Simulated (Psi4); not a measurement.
# HgF2 (SMILES [F][Hg][F]): M06-2X/def2-SVP (core potential)

Aim: the energy change on altering one bond length of HgF2 at M06-2X/def2-SVP (core potential), from 2 runs. Input form: a Python script.

The calculation is run with Psi4 1.11.

3 further runs of the same task are left out: 3 that didn't finish.

### Step 1. The system as given

HgF2: 3 atoms, total charge 0, spin state singlet. As SMILES, `[F][Hg][F]`. The shape comes from GFN2-xTB, which is rough for such elements, and wasn't checked as a minimum.

Bond lengths: Hg1–F2 1.846 Å, Hg1–F3 1.845 Å. Angles: F2–Hg1–F3 177.5°.

### Step 2. Energy and gradient at M06-2X/def2-SVP (core potential)

The input, run.py:

```python
import psi4

psi4.set_memory('1600 MB')
psi4.set_num_threads(1)
psi4.set_output_file('run.log', False)

molecule = psi4.geometry("""
Hg    -0.022860    -0.013130    -0.000670
F     -0.006300    -0.015450     1.845330
F      0.029160     0.028590    -1.844660
symmetry c1
""")

psi4.set_options({
    'puream': True,
    'e_convergence': 1e-09,
    'd_convergence': 1e-08,
    'scf_type': 'pk',
    'dft_radial_points': 99,
    'dft_spherical_points': 590,
})

result, w = psi4.gradient("m06-2x/def2-SVP", molecule=molecule, return_wfn=True)
psi4.oeprop(w, "MULLIKEN_CHARGES", "DIPOLE", "QUADRUPOLE", title="M06-2X")
print('gradient / Eh bohr^-1')
print(result.np.round(6))
print(f'energy = {w.energy():.10f} Eh')
for k, v in sorted(psi4.core.scalar_variables().items()):
    print(f'{k:45s} {v:18.10f}')
```

The run is started by

```bash
$ python run.py
```

run.log:

```text
[...]
    !!!  WARNING: ECP capability is in beta. Please check occupations closely.  !!!
[...]
  Running in c1 symmetry.
[...]
  Nuclear repulsion =  114.833294417889121
[...]
  Multiplicity = 1
[...]
  Nalpha       = 19
  Nbeta        = 19
[...]
    Number of basis functions: 60
[...]
   @RKS iter   1:  -352.61128914780971   -9.68032e-01   1.06194e-02 DIIS/ADIIS
[...]
   @RKS iter  11:  -352.79142144389243   -2.06342e-11   9.41841e-09 DIIS
[...]
    Orbital Energies [Eh]
    ---------------------
    Doubly Occupied:
       1A    -25.200775     2A    -25.200571     3A     -4.718874
       4A     -2.826262     5A     -2.815449     6A     -2.815445
       7A     -1.254032     8A     -1.229938     9A     -0.657588
      10A     -0.628711    11A     -0.628652    12A     -0.590022
      13A     -0.590022    14A     -0.481117    15A     -0.480994
      16A     -0.479969    17A     -0.454710    18A     -0.429523
      19A     -0.429431
[...]
  @RKS Final Energy:  -352.79142144389243
   => Energetics <=
    Nuclear Repulsion Energy =            114.8332944178891211
    One-Electron Energy =                -777.5788566358255594
    Two-Electron Energy =                 326.8240965040478727
    DFT Exchange-Correlation Energy =     -16.8699557300037988
    Empirical Dispersion Energy =           0.0000000000000000
    VV10 Nonlocal Energy =                  0.0000000000000000
    Total Energy =                       -352.7914214438924319
[...]
  -Total Gradient:
     Atom            X                  Y                   Z
    ------   -----------------  -----------------  -----------------
       1        0.001742899892    -0.000679072136    -0.000000000057
       2       -0.001420871001    -0.046042223690     0.000000000030
       3       -0.000081703027     0.046730045544     0.000000000027
[...]
 Multipole Moments:
 ------------------------------------------------------------------------------------
     Multipole            Electronic (a.u.)      Nuclear  (a.u.)        Total (a.u.)
 ------------------------------------------------------------------------------------
 L = 1.  Multiply by 2.5417464519 to convert [e a0] to [Debye]
 Dipole X            :          0.9497468           -0.8955069            0.0542399
 Dipole Y            :         -0.0251783            0.0227582           -0.0024201
 Dipole Z            :         -0.0000000           -0.0000000           -0.0000000
 Magnitude           :                                                    0.0542939
 L = 2.  Multiply by 1.3450342976 to convert [e a0^2] to [Debye ang]
 Quadrupole XX       :        -22.6663283            0.1186229          -22.5477055
 Quadrupole XY       :         -3.2711737            3.1224588           -0.1487149
[...]
  Mulliken Charges: (a.u.)
   Center  Symbol    Alpha    Beta     Spin     Total
       1    HG     9.50842  9.50842  0.00000  0.98315
       2     F     4.74582  4.74582  0.00000 -0.49163
       3     F     4.74576  4.74576  0.00000 -0.49152
   Total alpha = 19.00000, Total beta = 19.00000, Total charge =  0.00000
```

The script printed:

```text
gradient / Eh bohr^-1
[[ 1.7430e-03 -6.7900e-04 -0.0000e+00]
 [-1.4210e-03 -4.6042e-02  0.0000e+00]
 [-8.2000e-05  4.6730e-02  0.0000e+00]]
energy = -352.7914214439 Eh
CURRENT ENERGY                                   -352.7914214439
CURRENT REFERENCE ENERGY                         -352.7914214439
DD SOLVATION ENERGY                                 0.0000000000
DFT FUNCTIONAL TOTAL ENERGY                      -352.7914214439
DFT TOTAL ENERGY                                 -352.7914214439
DFT VV10 ENERGY                                     0.0000000000
DFT XC ENERGY                                     -16.8699557300
GRID ELECTRONS ALPHA                               18.9999997876
GRID ELECTRONS BETA                                18.9999997876
GRID ELECTRONS TOTAL                               37.9999995752
NUCLEAR REPULSION ENERGY                          114.8332944179
ONE-ELECTRON ENERGY                              -777.5788566358
PCM POLARIZATION ENERGY                             0.0000000000
PE ENERGY                                           0.0000000000
SCF ITERATION ENERGY                             -352.7914214439
SCF ITERATIONS                                     11.0000000000
SCF TOTAL ENERGY                                 -352.7914214439
TWO-ELECTRON ENERGY                               326.8240965040
XC GRID RADIAL POINTS                              99.0000000000
XC GRID SPHERICAL POINTS                          590.0000000000
XC GRID TOTAL POINTS                           166738.0000000000
```

Run time: 11 s. Hardware: 1 thread of Intel Xeon Platinum 8223CL at 3.00GHz (Skylake/Cascade Lake), shared host; peak memory 0.83 GiB.

### Step 3. The distorted shape

The input, f2hg.xyz:

```xyz
3
F2Hg
Hg    -0.036108    -0.011274    -1.477434
F     -0.006300    -0.015450     1.845330
F      0.015912     0.030446    -3.321424
```

The input, calc.py:

```python
import psi4

psi4.set_memory('1600 MB')
psi4.set_num_threads(1)
psi4.core.set_output_file('psi4.out', False)

with open('f2hg.xyz') as f:
    atoms = ''.join(f.readlines()[2:])
geom = psi4.geometry('0 1\n' + atoms + 'symmetry c1')

psi4.set_options({
    'basis': 'def2-SVP',
    'puream': True,
    'e_convergence': 1e-09,
    'd_convergence': 1e-08,
    'scf_type': 'pk',
    'dft_radial_points': 99,
    'dft_spherical_points': 590,
})

energy_value = psi4.gradient('M06-2X')
print('gradient / Eh bohr^-1')
print(energy_value.np.round(6))
```

The run is started by

```bash
$ python calc.py
```

psi4.out:

```text
[...]
    !!!  WARNING: ECP capability is in beta. Please check occupations closely.  !!!
[...]
  Running in c1 symmetry.
[...]
  Nuclear repulsion =   88.582457959858402
[...]
  Multiplicity = 1
[...]
  Nalpha       = 19
  Nbeta        = 19
[...]
    Number of basis functions: 60
[...]
   @RKS iter   1:  -352.32755706430294   -1.05137e+00   1.27237e-02 DIIS/ADIIS
[...]
   @RKS iter  18:  -352.63258920422845   -1.14824e-11   9.69040e-09 DIIS
[...]
    Orbital Energies [Eh]
    ---------------------
    Doubly Occupied:
       1A    -25.253394     2A    -25.112137     3A     -4.764480
       4A     -2.868719     5A     -2.863547     6A     -2.863542
       7A     -1.290442     8A     -1.098467     9A     -0.679228
      10A     -0.660210    11A     -0.660207    12A     -0.638408
      13A     -0.638408    14A     -0.502388    15A     -0.500367
      16A     -0.500348    17A     -0.359845    18A     -0.359845
      19A     -0.325431
[...]
  @RKS Final Energy:  -352.63258920422845
   => Energetics <=
    Nuclear Repulsion Energy =             88.5824579598584023
    One-Electron Energy =                -724.7533437445911204
    Two-Electron Energy =                 300.3529383076170234
    DFT Exchange-Correlation Energy =     -16.8146417271127575
    Empirical Dispersion Energy =           0.0000000000000000
    VV10 Nonlocal Energy =                  0.0000000000000000
    Total Energy =                       -352.6325892042284522
[...]
 Multipole Moments:
 ------------------------------------------------------------------------------------
     Multipole            Electronic (a.u.)      Nuclear  (a.u.)        Total (a.u.)
 ------------------------------------------------------------------------------------
 L = 1.  Multiply by 2.5417464519 to convert [e a0] to [Debye]
 Dipole X            :          1.0788684           -1.0150873            0.0637812
 Dipole Y            :        -18.5541161           16.7434049           -1.8107112
 Dipole Z            :         -0.0000001            0.0000000           -0.0000001
 Magnitude           :                                                    1.8118342
[...]
  -Total Gradient:
     Atom            X                  Y                   Z
    ------   -----------------  -----------------  -----------------
       1       -0.001270051945    -0.105751303257    -0.000000004890
       2       -0.000528024496     0.042507038713     0.000000002919
       3        0.001965660167     0.063890083800     0.000000001909
[...]
```

The script printed:

```text
gradient / Eh bohr^-1
[[-0.00127  -0.105751 -0.      ]
 [-0.000528  0.042507  0.      ]
 [ 0.001966  0.06389   0.      ]]
```

Wall time 13 s (1 thread of Intel Xeon Platinum 8223CL at 3.00GHz (Skylake/Cascade Lake), shared host); peak memory 0.76 GiB.

### Step 4. What came out

Level: M06-2X/def2-SVP (core potential).

| quantity | value |
| --- | --- |
| first shape: total energy | -352.79142 Eh |
| first shape: dipole moment | 0.14 D |
| first shape: HOMO energy | -11.69 eV |
| first shape: LUMO energy | -0.36 eV |
| first shape: HOMO–LUMO gap | 11.33 eV |
| first shape: largest force on an atom | 2.403 eV/Å |
| distorted shape: total energy | -352.63259 Eh |
| distorted shape: dipole moment | 4.61 D |
| distorted shape: HOMO energy | -8.86 eV |
| distorted shape: LUMO energy | -4.68 eV |
| distorted shape: HOMO–LUMO gap | 4.18 eV |
| distorted shape: largest force on an atom | 5.438 eV/Å |
| energy change with the Hg1–F2 bond stretched from 1.846 to 3.323 Å | 4.322 eV |

With the Hg1–F2 bond stretched from 1.846 to 3.323 Å the energy rises by 4.32 eV (100 kcal/mol). The first shape isn't relaxed at this level, so the change isn't measured from a minimum. A restricted reference can't describe the breaking bond well at this length. The largest force (first shape) is 2.40 eV/Å: the shape isn't a stationary point for this species at this level. Mulliken charges (first shape) run from -0.49 on F2 to +0.98 on Hg1.
